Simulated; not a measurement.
# PtTe (zincblende): one cell under locks on the spin (series 2)

Task: run PtTe (zincblende) with locks on total moment, site moments or directions. Cell and atoms stay fixed. The start comes from a prototype table, not from a measured structure.

Program: an electronic-structure code. Level of theory: DFT LDA+U (U_eff = 6 eV on Pt d), plane waves, PAW. These are calculated values, not measurements.

**1. The starting structure**

The structure is cubic, space group F-43m (No. 216). The conventional cell has a = 6.490 Å, b = 6.490 Å, c = 6.490 Å, α = 90.00°, β = 90.00°, γ = 90.00°. Pt (site symmetry -43m) is surrounded by 4 Te at 2.81 Å. Te (site symmetry -43m) is surrounded by 4 Pt at 2.81 Å.

As a file:

```cif
data_structure
_symmetry_space_group_name_H-M 'P 1'
_symmetry_Int_Tables_number 1
_cell_length_a 4.5892
_cell_length_b 4.5892
_cell_length_c 9.1784
_cell_angle_alpha 60.000
_cell_angle_beta 60.000
_cell_angle_gamma 60.000
_cell_volume 136.69
loop_
_atom_site_label
_atom_site_type_symbol
_atom_site_fract_x
_atom_site_fract_y
_atom_site_fract_z
_atom_site_occupancy
Pt1 Pt 0.00000 0.00000 0.00000 1
Te1 Te 0.25000 0.25000 0.12500 1
Pt2 Pt 0.00000 0.00000 0.50000 1
Te2 Te 0.25000 0.25000 0.62500 1
```

The runs: ferromagnetic start, free, default search; total moment locked at zero, no site moments, 0.00 μB per cell; no spin polarisation.

An earlier series on this cell reached its lowest free state from «ferromagnetic start, free, symmetry kept, no search»; it joins the table at the end.

**2. Ferromagnetic start, free, default search**

input.yaml reads:

```yaml
crystal:
  lattice:
    - [0.0, 3.24504255, 3.24504255]
    - [3.24504255, 0.0, 3.24504255]
    - [6.4900851, 6.4900851, 0.0]
  atoms:
    - { symbol: Pt, position: [0.0, 0.0, 0.0], spin: 2.0 }
    - { symbol: Te, position: [0.25, 0.25, 0.125] }
    - { symbol: Pt, position: [0.0, 0.0, 0.5], spin: 2.0 }
    - { symbol: Te, position: [0.25, 0.25, 0.625] }
basis:
  ecutwfc: 420
  ecutrho_ratio: 4
kpoints:
  mp_grid: { grid: [5, 5, 5] }
hamiltonian:
  xc: lda
  hubbard:
    sites: [{ site: 0, l: d, u_eff: 6.0 }, { site: 2, l: d, u_eff: 6.0 }]
scf:
  occupations: { method: gaussian, width: 0.05 }
output:
  forces: true
  stress: true
  eigenvalues: true
  populations: true
  hubbard: { sites: [{ site: 0, l: d }, { site: 2, l: d }] }
magnetization:
  spin_polarized: true
```

Command:

```
$ dft run input.yaml --threads 2 --pin off --max-ram 3072MiB --backend cpu --events-out ev --progress --plain --runs-dir out
```

The program printed, cut to the lines that bear on the results:

```text
Warning: RAYON_NUM_THREADS=2 ignored (pool sized by the plan → 2); use --threads N
Pt: projections on atomic orbitals take those of the free atom [Kr 4d10 4f14] 5s2 5p6 5d9 6s1, of charge +0.00 (hamiltonian.pseudopotentials.projection_atoms); the dataset's partial waves leave at most 9.1e-5 of an orbital's norm unspanned inside its sphere
Te: projections on atomic orbitals take those of the free atom [Kr] 4d10 5s2 5p4, of charge +0.00 (hamiltonian.pseudopotentials.projection_atoms); the dataset's partial waves leave at most 7.8e-6 of an orbital's norm unspanned inside its sphere
[...]
Pseudopotentials: kind: paw
Pseudopotential: Pt, paw, valence charge 18, recommended cutoff 420 eV (normal), Pt.paw
Pseudopotential: Te, paw, valence charge 16, recommended cutoff 420 eV (normal), Te.paw
Functional definition: SPW92
[...]
Crystal: 4 atoms, lattice volume = 136.685 Å³
Basis set: ecut = 420 eV, 2713 PW (Γ)
Bands: 44, of which v1, the nominal top of the filled ones, is band 34 counted from 1 (33 counted from 0)
Symmetry: 12 space group operations
Space group: F-43m (ITA 216), of the structure as read, at distance tolerance 5.2e-5 Å
Magnetic group: BNS 216.74 (UNI 1576), of the structure as read, at distance tolerance 5.2e-5 Å
k-points: 19 of 125 (time reversal used)
[...]
Starting moments: Σ|m| = 4 μB on 2 of 4 sites
[...]
SCF iter   1: F=—  HF=-38136.430972 eV  |F-HF|=—  |Δ(HF+E_count)|=         —  Δρ=4.65e-2 (↑4.65e-2 ↓4.32e-2)  dr2=7.63e-1  dr2_m=2.37e0  M=1.738 μB ∫|m|=1.739 μB  β_m=0.30  ethr=1.10e-3  ⟨swp⟩=1.5  Hψ=8794  notcnv=0
[...]
WARN: the starting moments were not kept: the SCF closed with an absolute magnetisation of 1.3e-4 μB, where they sum to 4 μB in size (2 sites). That is at most 0.1 of that sum. Measured as dr2_m measures the in/out step, that magnetisation stands 9.4e-10 eV from none, at or under the [...]
  atom   1  Pt     0.02534284     0.02534284    -0.02534284
  atom   2  Te    -0.02534432    -0.02534432     0.02534432
  atom   3  Pt     0.02534284     0.02534284    -0.02534284
  atom   4  Te    -0.02534432    -0.02534432     0.02534432
[...]
--- Stress (GPa, compression-positive) ---
      -13.904226      -0.137341       0.137341
       -0.137341     -13.904226       0.137341
        0.137341       0.137341     -13.904226
  P = ⅓ Tr σ = -13.9042 GPa (-139.042 kbar)
--- Band table (eV; the first three rows and the last of 38) ---
[...]
Occupation matrices written to <dir>
--- Löwdin populations: 4 sites ---
  site symbol       q [e]    m [muB]
     0     Pt     18.1021     0.0000
     1     Te     15.7420     0.0000
     2     Pt     18.1021     0.0000
     3     Te     15.7420     0.0000
  spilling = 0.004586 (of n_electrons = 68.000000)
--- Occupation matrices: 2 shells (run DFT+U table (all-electron-ortho-atomic); ε = 2.96e-4) ---
  Pt0 d_5D: site group Td (-43m); on the run's cell C3v (3m)
  Pt0 d_5D up     Tr n = 4.6780  λ = 0.907 0.912 0.912 0.974 0.974  [xz 0.33 (T2 1.00) T2(1.00)/A1(1.00) | 2× xz 0.33 (T2 1.00) T2(1.00)/E(1.00) | 2× z2 0.50 (E 1.00) E(1.00)/E(1.00)]
  Pt0 d_5D dn     Tr n = 4.6779  λ = 0.907 0.912 0.912 0.974 0.974  [xz 0.33 (T2 1.00) T2(1.00)/A1(1.00) | 2× xz 0.33 (T2 1.00) T2(1.00)/E(1.00) | 2× z2 0.50 (E 1.00) E(1.00)/E(1.00)]
  Pt2 d_5D: site group Td (-43m); on the run's cell C3v (3m)
  Pt2 d_5D up     Tr n = 4.6780  λ = 0.907 0.912 0.912 0.974 0.974  [xz 0.33 (T2 1.00) T2(1.00)/A1(1.00) | 2× xz 0.33 (T2 1.00) T2(1.00)/E(1.00) | 2× z2 0.50 (E 1.00) E(1.00)/E(1.00)]
  Pt2 d_5D dn     Tr n = 4.6779  λ = 0.907 0.912 0.912 0.974 0.974  [xz 0.33 (T2 1.00) T2(1.00)/A1(1.00) | 2× xz 0.33 (T2 1.00) T2(1.00)/E(1.00) | 2× z2 0.50 (E 1.00) E(1.00)/E(1.00)]
  Tr n, λ and their labels are of the run-group-symmetrised matrices; stabiliser: 24 of 24 elements of G0×{1,Θ} (closed), max defect 1.7e-5 at τ = 6.3e-5
```

It took 99 s on 2 threads of Arm Neoverse N1, shared host; peak memory 0.83 GiB.

End state: no gap, pressure -13.9 GPa, no moment over 0.05 μB in any sphere, largest force component 0.03 eV/Å, 12 symmetry operations imposed.

The shells' filling, with natural orbitals sorted by occupation:

```
         shell  channel  electrons  over 0.8  0.2 to 0.8  under 0.2
Pt 5d (atom 1)       up       4.68         5           0          0
Pt 5d (atom 1)     down       4.68         5           0          0
```

**3. Total moment locked at zero, no site moments, 0.00 μB per cell**

Changes to input.yaml since step 2:

```diff
@@ -6,5 +6,5 @@
   atoms:
-    - { symbol: Pt, position: [0.0, 0.0, 0.0], spin: 2.0 }
+    - { symbol: Pt, position: [0.0, 0.0, 0.0] }
     - { symbol: Te, position: [0.25, 0.25, 0.125] }
-    - { symbol: Pt, position: [0.0, 0.0, 0.5], spin: 2.0 }
+    - { symbol: Pt, position: [0.0, 0.0, 0.5] }
     - { symbol: Te, position: [0.25, 0.25, 0.625] }
@@ -21,2 +21,4 @@
   occupations: { method: gaussian, width: 0.05 }
+  lower_state_search: "off"
+  max_iter: 150
 output:
@@ -29 +31,3 @@
   spin_polarized: true
+  initial_magnetization: 0.0
+  spin_locking: { lock_magnetization: hard }
```

The lock stays on to the end.

Command:

```
$ dft run input.yaml --threads 2 --pin off --max-ram 3072MiB --backend cpu --events-out ev --progress --plain --runs-dir out
```

The program printed:

```text
Warning: output.stress: scf.convergence.dr2_threshold = 1e-7 eV (the SCF's general default) is looser than the 4e-10 eV advised for a printed stress (1e-10 eV for each atom of the cell: 4). What an SCF threshold leaves in a stress goes as its square root, and in the free energy as the threshold itself, and one threshold admits the most on a small cell: of the crystals measured, under no hybrid functional and no lock of the moments, on runs that ended without the residual-converged pass, on stresses that held no estimate of that error, the worst erred by over 100 MPa in a component at 1e-7 eV an atom and by under 5 at 1e-10. Set scf.convergence.dr2_threshold to 4e-10 eV or tighter. The threshold is an SCF's pass mark: one that does not reach it within its budget of iterations ends unconverged, or closes short of it on a stop that the run arms, and scf.convergence.dr2_threshold's page says what that costs each kind of run
Warning: RAYON_NUM_THREADS=2 ignored (pool sized by the plan → 2); use --threads N
Pt: projections on atomic orbitals take those of the free atom [Kr 4d10 4f14] 5s2 5p6 5d9 6s1, of charge +0.00 (hamiltonian.pseudopotentials.projection_atoms); the dataset's partial waves leave at most 9.1e-5 of an orbital's norm unspanned inside its sphere
Te: projections on atomic orbitals take those of the free atom [Kr] 4d10 5s2 5p4, of charge +0.00 (hamiltonian.pseudopotentials.projection_atoms); the dataset's partial waves leave at most 7.8e-6 of an orbital's norm unspanned inside its sphere
Engine: dft, aarch64-unknown-linux-gnu
[... 4 set-up lines as earlier in the session ...]
  exchange = slater_x
  correlation = pw_c
Crystal: 4 atoms, lattice volume = 136.685 Å³
Basis set: ecut = 420 eV, 2713 PW (Γ)
Bands: 41, of which v1, the nominal top of the filled ones, is band 34 counted from 1 (33 counted from 0)
[... 2 set-up lines as earlier in the session ...]
k-points: 19 of 125 (time reversal used)
Non-local potential: Pt, projectors of the file, l = 0: 3, l = 1: 2, l = 2: 2, l = 3: 1
Non-local potential: Te, projectors of the file, l = 0: 2, l = 1: 2, l = 2: 2, l = 3: 2
PAW form: soft (Blöchl's): semilocal exchange-correlation on the pseudo side does not see the compensation charge
PAW frozen core: Pt, regenerated for the run's functional, and the local potential with it (the file was generated under x = pbe(κ = 0.804, μ = 0.2195149727645171), c = pbe(β = 0.06672455060314922))
PAW frozen core: Te, regenerated for the run's functional, and the local potential with it (the file was generated under x = pbe(κ = 0.804, μ = 0.2195149727645171), c = pbe(β = 0.06672455060314922))
PAW one-centre angular grid: Pt, 590 points (default); XC on 64 Gauss nodes
PAW one-centre angular grid: Te, 590 points (default); XC on 64 Gauss nodes
Initial density: superposition of atomic densities (chi_scale 0.1, normalization cell, long waves kept (reshape's long-wave potential 0.00 eV rms))
Initial wavefunctions: pseudopotential atomic-orbital guess
Functional: x = slater, c = lda
iter 1 solved again at ethr=9.38e-4 eV; its pass at ethr=3.10e-3 eV (dr2=6.38e-1 eV) is discarded
SCF iter   1: F=—  HF=-38138.180870 eV  |F-HF|=—  |Δ(HF+E_count)|=         —  Δρ=1.13e-2 (↑1.13e-2 ↓1.13e-2)  dr2=6.50e-1  dr2_m=0.00e0  M=0.000 μB ∫|m|=0.000 μB  β_m=0.30  ethr=9.38e-4  ⟨swp⟩=1.1  Hψ=3932  notcnv=0
preconditioner: auto → Kerker (q_TF=auto, 2.429 Å⁻¹)  [metal: Δε(μ)=0.021 eV  Ē_g=7.886 eV  σ=0.050 eV  W_gap=0.23  n_scr=28 (ndim 8)  ℏωp=18.0 eV  f_vac=0.147  D(μ)=7.91/eV (n_scr^D=90)]
spin=Collinear: Kerker preconditioning applied to the charge; magnetization (m = ρ↑ − ρ↓) channel mixes plain (no charge-response kernel on spin).
SCF iter   2: F=—  HF=-38138.139158 eV  |F-HF|=—  |Δ(HF+E_count)|=   4.17e-2  Δρ=8.20e-3 (↑8.20e-3 ↓8.20e-3)  dr2=3.79e-1  dr2_m=0.00e0  M=0.000 μB ∫|m|=0.000 μB  β_m=0.65  ethr=9.38e-4  ⟨swp⟩=1.7  Hψ=814  notcnv=0
SCF iter   3: F=—  HF=-38138.082628 eV  |F-HF|=—  |Δ(HF+E_count)|=   5.65e-2  Δρ=1.48e-3 (↑1.48e-3 ↓1.48e-3)  dr2=1.91e-2  dr2_m=0.00e0  M=0.000 μB ∫|m|=0.000 μB  β_m=0.72  ethr=5.57e-4  ⟨swp⟩=2.8  Hψ=1226  notcnv=0
SCF iter   4: F=—  HF=-38138.079470 eV  |F-HF|=—  |Δ(HF+E_count)|=   3.16e-3  Δρ=6.14e-4 (↑6.14e-4 ↓6.14e-4)  dr2=3.28e-3  dr2_m=0.00e0  M=0.000 μB ∫|m|=0.000 μB  β_m=0.86  ethr=2.81e-5  ⟨swp⟩=1.6  Hψ=935  notcnv=0  defer=2
SCF iter   5: F=—  HF=-38138.079941 eV  |F-HF|=—  |Δ(HF+E_count)|=   4.72e-4  Δρ=2.54e-4 (↑2.54e-4 ↓2.54e-4)  dr2=6.93e-4  dr2_m=0.00e0  M=0.000 μB ∫|m|=0.000 μB  β_m=0.93  ethr=4.83e-6  ⟨swp⟩=2.1  Hψ=982  notcnv=0  defer=2
SCF iter   6: F=—  HF=-38138.080038 eV  |F-HF|=—  |Δ(HF+E_count)|=   9.64e-5  Δρ=8.40e-5 (↑8.40e-5 ↓8.40e-5)  dr2=9.14e-5  dr2_m=0.00e0  M=0.000 μB ∫|m|=0.000 μB  β_m=0.96  ethr=1.02e-6  ⟨swp⟩=2.4  Hψ=1175  notcnv=0  defer=2
SCF iter   7: F=—  HF=-38138.080084 eV  |F-HF|=—  |Δ(HF+E_count)|=   4.62e-5  Δρ=3.24e-5 (↑3.24e-5 ↓3.24e-5)  dr2=7.41e-6  dr2_m=0.00e0  M=0.000 μB ∫|m|=0.000 μB  β_m=0.98  ethr=1.34e-7  ⟨swp⟩=2.0  Hψ=969  notcnv=0  defer=2
SCF iter   8: F=—  HF=-38138.080085 eV  |F-HF|=—  |Δ(HF+E_count)|=   1.04e-6  Δρ=8.62e-6 (↑8.62e-6 ↓8.62e-6)  dr2=4.46e-7  dr2_m=0.00e0  M=0.000 μB ∫|m|=0.000 μB  β_m=0.98  ethr=1.09e-8  ⟨swp⟩=2.6  Hψ=1285  notcnv=0  defer=2
SCF iter   9: F=-38138.080085 eV  HF=-38138.080085 eV  |F-HF|=1.54e-8  |Δ(HF+E_count)|=   1.71e-7  Δρ=1.84e-6 (↑1.84e-6 ↓1.84e-6)  dr2=3.46e-8  dr2_m=0.00e0  M=0.000 μB ∫|m|=0.000 μB  ethr=1.47e-10  ⟨swp⟩=8.4  Hψ=3074  notcnv=0
SCF 1 converged in 9 iterations: F = -38138.080085 eV  dr2 = 3.46e-8
SCF converged after 9 iterations
Stability checked in part: among states of this total moment the steps that led to this state did not find it unstable. No probe was made; neither looks for a lower state of another moment (fixed_total_moment; see scf.lower_state_search)
Magnetization: 0.0000 μB (34.0000 up, 34.0000 down)
Absolute magnetization: 0.0000 μB (∫|ρ↑−ρ↓|)
Spin contamination: 0.0000 ħ² per cell (⟨S²⟩ above its minimum at these occupations)
Per-site moments (μB) at R_I (Å): [(0.0, 1.1592443299228414), (0.0, 1.1592443299228414), (0.0, 1.1592443299228414), (0.0, 1.1592443299228414)]
Free energy (F): -38138.080085 eV
Harris-Foulkes:  -38138.080085 eV  (|F-HF|=1.54e-8)
Internal energy: -38138.069809 eV  (E = F + TS)
E sigma→0 (E₀):  -38138.074947 eV
Entropy (-TS):   -0.010276 eV (-2.569 meV/atom)
Fermi energy:    6.784083 (↑ 6.784083, ↓ 6.784083) eV
--- Per-component energies (eV) ---
  E_band       = -1388.347860
  E_kinetic    = 1636.535125
  E_local      = -8431.619159  (includes V_loc(G=0)·N_el)
  E_nonlocal   = -190.079840
  E_hartree    = 3904.798396
  E_xc         = -759.722878
  E_vxc        = -803.896285  (∫ρ·V_xc dr)
  E_hubbard    = 3.556676  (on-site DFT+U / exact-exchange correction)
  E_vhub       = -49.022130  (the Hubbard potential's part of the band-sum identity)
  E_paw        = -27378.915689  (= ΣΔE_a)
  E_vpaw       = -1359.874355  (= ΣTr[D̂ρ^β])
  E_aug_tail   = 0.000038  (compensation charges beyond the density's cutoff)
  E_ewald      = -6924.907540
  E_core_change = 2.285061  (= ΣΔE_core)
  E_smearing   = -0.010276  (= −TS)
  E_closure    = -0.000000  (closes the sum)
  Σ components = -38138.080085   (vs F -38138.080085, Δ=0.00e0)
--- Forces (eV/Å), atoms counted from 1 ---
  atom   1  Pt     0.02534687     0.02534687    -0.02534687
  atom   2  Te    -0.02534839    -0.02534839     0.02534839
  atom   3  Pt     0.02534687     0.02534687    -0.02534687
  atom   4  Te    -0.02534839    -0.02534839     0.02534839
  max |Σ_I F_I| component: 3.03e-6 eV/Å
--- Stress (GPa, compression-positive) ---
      -13.904248      -0.137315       0.137315
       -0.137315     -13.904248       0.137315
        0.137315       0.137315     -13.904248
  P = ⅓ Tr σ = -13.9042 GPa (-139.042 kbar)
--- Band table (eV; the first three rows and the last of 38) ---
  k-point 0 ↑: bands = ["-88.9840", "-88.9839", "-43.1854", "-43.1850", "-43.1775", "-43.1775", "-43.1774", "-43.1774", "-30.1569", "-30.1560", "-30.1507", "-30.1507", "-30.1506", "-30.1506", "-30.1417", "-30.1417", "-30.1416", "-30.1416", "-4.5383", "-4.1696", "2.4568", "2.4568", "2.4668", "2.6238", "2.6238", "3.0013", "3.3981", "3.3981", "3.5456", "3.5456", "4.1060", "7.4248", "7.4248", "8.2700", "8.5868", "8.5924", "8.5924", "9.6530", "13.0185", "13.0244", "13.0244"]
  k-point 1 ↑: bands = ["-88.9840", "-88.9839", "-43.1854", "-43.1850", "-43.1775", "-43.1775", "-43.1774", "-43.1774", "-30.1568", "-30.1561", "-30.1507", "-30.1507", "-30.1506", "-30.1506", "-30.1417", "-30.1417", "-30.1416", "-30.1416", "-4.5044", "-4.2063", "2.4577", "2.4824", "2.4824", "2.6197", "2.6197", "2.7971", "3.3935", "3.3935", "3.5084", "3.5084", "4.5549", "7.5365", "7.5365", "7.5494", "8.4744", "8.4744", "9.1184", "9.6646", "12.7610", "13.1676", "13.1676"]
  k-point 2 ↑: bands = ["-88.9840", "-88.9839", "-43.1853", "-43.1851", "-43.1775", "-43.1775", "-43.1775", "-43.1775", "-30.1565", "-30.1563", "-30.1507", "-30.1507", "-30.1507", "-30.1507", "-30.1416", "-30.1416", "-30.1416", "-30.1416", "-4.4145", "-4.3007", "2.4648", "2.5423", "2.5423", "2.5626", "2.5963", "2.5963", "3.3963", "3.3963", "3.4374", "3.4374", "5.4712", "6.5325", "7.8239", "7.8239", "8.1782", "8.1782", "9.5321", "9.6653", "12.7880", "13.4740", "13.4890"]
  k-point 18 ↓: bands = ["-88.9839", "-88.9839", "-43.1852", "-43.1851", "-43.1778", "-43.1778", "-43.1776", "-43.1776", "-30.1566", "-30.1565", "-30.1510", "-30.1510", "-30.1505", "-30.1504", "-30.1421", "-30.1420", "-30.1413", "-30.1412", "-4.1063", "-4.0813", "2.4525", "2.5524", "2.7297", "2.7869", "3.1140", "3.1653", "3.4659", "3.5158", "3.6010", "3.7004", "4.5915", "4.6391", "5.5978", "5.7875", "6.5009", "6.8914", "11.2689", "11.6303", "12.8030", "13.0050", "13.5551"]
Occupation matrices written to <dir>
--- Löwdin populations: 4 sites ---
  site symbol       q [e]    m [muB]
     0     Pt     18.1021     0.0000
     1     Te     15.7420     0.0000
     2     Pt     18.1021     0.0000
     3     Te     15.7420     0.0000
  spilling = 0.004586 (of n_electrons = 68.000000)
--- Occupation matrices: 2 shells (run DFT+U table (all-electron-ortho-atomic); ε = 5.14e-4) ---
  Pt0 d_5D: site group Td (-43m); on the run's cell C3v (3m)
  Pt0 d_5D up     Tr n = 4.6780  λ = 0.907 0.912 0.912 0.974 0.974  [xz 0.33 (T2 1.00) T2(1.00)/A1(1.00) | 2× xz 0.33 (T2 1.00) T2(1.00)/E(1.00) | 2× z2 0.50 (E 1.00) E(1.00)/E(1.00)]
  Pt0 d_5D dn     Tr n = 4.6780  λ = 0.907 0.912 0.912 0.974 0.974  [xz 0.33 (T2 1.00) T2(1.00)/A1(1.00) | 2× xz 0.33 (T2 1.00) T2(1.00)/E(1.00) | 2× z2 0.50 (E 1.00) E(1.00)/E(1.00)]
  Pt2 d_5D: site group Td (-43m); on the run's cell C3v (3m)
  Pt2 d_5D up     Tr n = 4.6780  λ = 0.907 0.912 0.912 0.974 0.974  [xz 0.33 (T2 1.00) T2(1.00)/A1(1.00) | 2× xz 0.33 (T2 1.00) T2(1.00)/E(1.00) | 2× z2 0.50 (E 1.00) E(1.00)/E(1.00)]
  Pt2 d_5D dn     Tr n = 4.6780  λ = 0.907 0.912 0.912 0.974 0.974  [xz 0.33 (T2 1.00) T2(1.00)/A1(1.00) | 2× xz 0.33 (T2 1.00) T2(1.00)/E(1.00) | 2× z2 0.50 (E 1.00) E(1.00)/E(1.00)]
  Tr n, λ and their labels are of the run-group-symmetrised matrices; stabiliser: 24 of 24 elements of G0×{1,Θ} (closed), max defect 4.4e-15 at τ = 1.1e-4
```

It took 14 s on 2 threads of Arm Neoverse N1, shared host; peak memory 0.47 GiB.

It ends with no gap, pressure -13.9 GPa, no moment over 0.05 μB in any sphere, largest force component 0.03 eV/Å, 12 symmetry operations imposed.

How the shells are filled (orbitals counted by the eigenvalues of the occupation matrices):

```
         shell  channel  electrons  over 0.8  0.2 to 0.8  under 0.2
Pt 5d (atom 1)       up       4.68         5           0          0
Pt 5d (atom 1)     down       4.68         5           0          0
```

**4. No spin polarisation**

Changes to input.yaml since step 3:

```diff
@@ -29,5 +29 @@
   hubbard: { sites: [{ site: 0, l: d }, { site: 2, l: d }] }
-magnetization:
-  spin_polarized: true
-  initial_magnetization: 0.0
-  spin_locking: { lock_magnetization: hard }
```

Command:

```
$ dft run input.yaml --threads 2 --pin off --max-ram 3072MiB --backend cpu --events-out ev --progress --plain --runs-dir out
```

The program printed, cut to the lines that bear on the results:

```text
Warning: RAYON_NUM_THREADS=2 ignored (pool sized by the plan → 2); use --threads N
Pt: projections on atomic orbitals take those of the free atom [Kr 4d10 4f14] 5s2 5p6 5d9 6s1, of charge +0.00 (hamiltonian.pseudopotentials.projection_atoms); the dataset's partial waves leave at most 9.1e-5 of an orbital's norm unspanned inside its sphere
Te: projections on atomic orbitals take those of the free atom [Kr] 4d10 5s2 5p4, of charge +0.00 (hamiltonian.pseudopotentials.projection_atoms); the dataset's partial waves leave at most 7.8e-6 of an orbital's norm unspanned inside its sphere
[...]
[... 4 set-up lines as earlier in the session ...]
[...]
Crystal: 4 atoms, lattice volume = 136.685 Å³
Basis set: ecut = 420 eV, 2713 PW (Γ)
[...]
  P = ⅓ Tr σ = -13.9042 GPa (-139.042 kbar)
--- Band table (eV; the first three rows and the last of 19) ---
[...]
Occupation matrices written to <dir>
--- Löwdin populations: 4 sites ---
  site symbol       q [e]
     0     Pt     18.1021
     1     Te     15.7420
     2     Pt     18.1021
     3     Te     15.7420
  spilling = 0.004586 (of n_electrons = 68.000000)
--- Occupation matrices: 2 shells (run DFT+U table (all-electron-ortho-atomic); ε = 9.24e-4) ---
  Pt0 d_5D: site group Td (-43m); on the run's cell C3v (3m)
  Pt0 d_5D -      Tr n = 4.6780  λ = 0.907 0.912 0.912 0.974 0.974  [xz 0.33 (T2 1.00) T2(1.00)/A1(1.00) | 2× xz 0.33 (T2 1.00) T2(1.00)/E(1.00) | 2× z2 0.50 (E 1.00) E(1.00)/E(1.00)]
  Pt2 d_5D: site group Td (-43m); on the run's cell C3v (3m)
  Pt2 d_5D -      Tr n = 4.6780  λ = 0.907 0.912 0.912 0.974 0.974  [xz 0.33 (T2 1.00) T2(1.00)/A1(1.00) | 2× xz 0.33 (T2 1.00) T2(1.00)/E(1.00) | 2× z2 0.50 (E 1.00) E(1.00)/E(1.00)]
  Tr n, λ and their labels are of the run-group-symmetrised matrices; stabiliser: 24 of 24 elements of G0×{1,Θ} (closed), max defect 4.3e-15 at τ = 2.0e-4
```

Run time: 15 s. Hardware: 2 threads of Arm Neoverse N1, shared host; peak memory 0.42 GiB.

End state: no gap, pressure -13.9 GPa, no moment over 0.05 μB in any sphere, largest force component 0.03 eV/Å, 12 symmetry operations imposed.

The shells' filling, with natural orbitals sorted by occupation:

```csv
shell,channel,electrons,over 0.8,0.2 to 0.8,under 0.2
Pt 5d (atom 1),each spin,4.68,5,0,0
```

**5. Results**

Energies count from the lowest free state and have the smearing extrapolated to zero.

| start | energy (meV/atom) | gap (eV) | pressure (GPa) | largest moment (μB) | SCF cycles | time |
| --- | --- | --- | --- | --- | --- | --- |
| no spin polarisation | 0.0 | metal | -13.9 | 0.00 | 10 | 15 s |
| total moment locked at zero, no site moments, 0.00 μB per cell [held] | 0.0 | metal | -13.9 | 0.00 | 9 | 14 s |
| ferromagnetic start, free, default search | 0.0 | metal | -13.9 | 0.00 | 28 | 99 s |
| ferromagnetic start, free, symmetry kept, no search (earlier series) | 0.0 | metal | -13.9 | 0.00 | 19 | 47 s |

The 2 free runs end within about 1 meV/atom of each other. The run with the program's default settings reaches the lowest one found. Spin polarisation gains nothing here. The lock of «total moment locked at zero, no site moments, 0.00 μB per cell» costs nothing: that run ends at the energy of the lowest free state. The lowest state found need not be the ground state, and the geometry wasn't relaxed for any of them. Spin–orbit coupling is left out.
